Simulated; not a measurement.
# B2Se: a trial structure relaxed

Where does B2Se go from the start given, anti-CdBr2 type (P6_3mc, No. 186)?


Program: an electronic-structure code. Level of theory: DFT PBE, scalar-relativistic, plane waves, PAW. These are calculated values, not measurements.

### 1 Starting point

Symmetry: P6_3mc, No. 186, hexagonal system. The conventional cell has a = 3.120 Å, b = 3.120 Å, c = 9.835 Å, α = 90.00°, β = 90.00°, γ = 120.00°. B (site symmetry 3m) has 3 Se at 2.18 Å as nearest neighbours. Around Se (site symmetry 3m) lie 6 B at 2.18 Å.

Structure file:

```cif
data_structure
_symmetry_space_group_name_H-M 'P6_3mc'
_symmetry_Int_Tables_number 186
_cell_length_a 3.1201
_cell_length_b 3.1201
_cell_length_c 9.8348
_cell_angle_alpha 90.000
_cell_angle_beta 90.000
_cell_angle_gamma 120.000
_cell_volume 82.92
loop_
_atom_site_label
_atom_site_type_symbol
_atom_site_symmetry_multiplicity
_atom_site_Wyckoff_symbol
_atom_site_fract_x
_atom_site_fract_y
_atom_site_fract_z
_atom_site_occupancy
B1 B 2 b 0.33333 0.66667 0.00000 1
B2 B 2 a 0.00000 0.00000 0.25000 1
Se1 Se 2 b 0.33333 0.66667 0.37500 1
```

This is candidate A: anti-CdBr2 type (P6_3mc, No. 186).

### 2 A first look at the start (candidate A)

input.yaml

```yaml
crystal:
  lattice:
    - [3.120104371, 0.0, 0.0]
    - [-1.5600521855, 2.7020896477, 0.0]
    - [0.0, 0.0, 9.8347895255]
  atoms:
    - { symbol: B, position: [0.3333333333, 0.6666666667, 0.0] }
    - { symbol: B, position: [0.6666666667, 0.3333333333, 0.5] }
    - { symbol: B, position: [0.0, 0.0, 0.25] }
    - { symbol: B, position: [0.0, 0.0, 0.75] }
    - { symbol: Se, position: [0.3333333333, 0.6666666667, 0.375] }
    - { symbol: Se, position: [0.6666666667, 0.3333333333, 0.875] }
basis:
  ecutwfc: 420
kpoints:
  mp_grid: { grid: [6, 6, 2] }
hamiltonian:
  xc: pbe
scf:
  occupations: { method: gaussian, width: 0.1 }
  lower_state_search: "off"
output:
  forces: true
  stress: true
  eigenvalues: true
```

Command:

```console
$ dft run input.yaml --threads 1 --pin off --max-ram 2560MiB --backend cpu --events-out ev --progress --plain --runs-dir out
```

Standard output, shortened:

```text
Warning: RAYON_NUM_THREADS=1 ignored (pool sized by the plan → 1); use --threads N
[...]
Pseudopotentials: kind: paw
Pseudopotential: B, paw, valence charge 3, recommended cutoff 420 eV (normal), B.paw
Pseudopotential: Se, paw, valence charge 16, recommended cutoff 420 eV (normal), Se.paw
Functional definition: PBE
[...]
Crystal: 6 atoms, lattice volume = 82.915 Å³
Basis set: ecut = 420 eV, 1617 PW (Γ), exchange–correlation on 48×48×144 points (8 copies of the dense FFT grid, shifted against one another)
Bands: 28, of which v1, the nominal top of the filled ones, is band 22 counted from 1 (21 counted from 0)
Symmetry: 12 space group operations
Space group: P63mc (ITA 186), of the structure as read, at distance tolerance 4.4e-5 Å
[...]
SCF converged after 7 iterations
Free energy (F): -11549.882588 eV
[...]
E sigma→0 (E₀):  -11549.865009 eV
Entropy (-TS):   -0.035158 eV (-5.860 meV/atom)
Fermi energy:    8.887140 eV
[...]
--- Forces (eV/Å), atoms counted from 1 ---
  atom   1  B      0.00000000    -0.00000000     1.36541465
  atom   2  B     -0.00000000     0.00000000     1.36541465
  atom   3  B      0.00000000    -0.00000000    -1.48474689
  atom   4  B     -0.00000000     0.00000000    -1.48474689
  atom   5  Se    -0.00000000    -0.00000000     0.11937683
  atom   6  Se     0.00000000     0.00000000     0.11937683
[...]
--- Stress (GPa, compression-positive) ---
        9.932983      -0.000000       0.000000
       -0.000000       9.932983       0.000000
        0.000000       0.000000      -6.082736
  P = ⅓ Tr σ = 4.5944 GPa (45.944 kbar)
--- Band table (eV; the first three rows and the last of 14) ---
[...]
```

Wall time 2.4 s (1 thread of Arm Neoverse V2, shared host); peak memory 0.3 GiB.

The probe gives pressure 4.6 GPa, largest force 1.48 eV/Å, gap on this mesh none (metal). Stress or forces are large, so a loose relaxation on a coarse mesh comes first.

(Continued in part 2 of 3.)
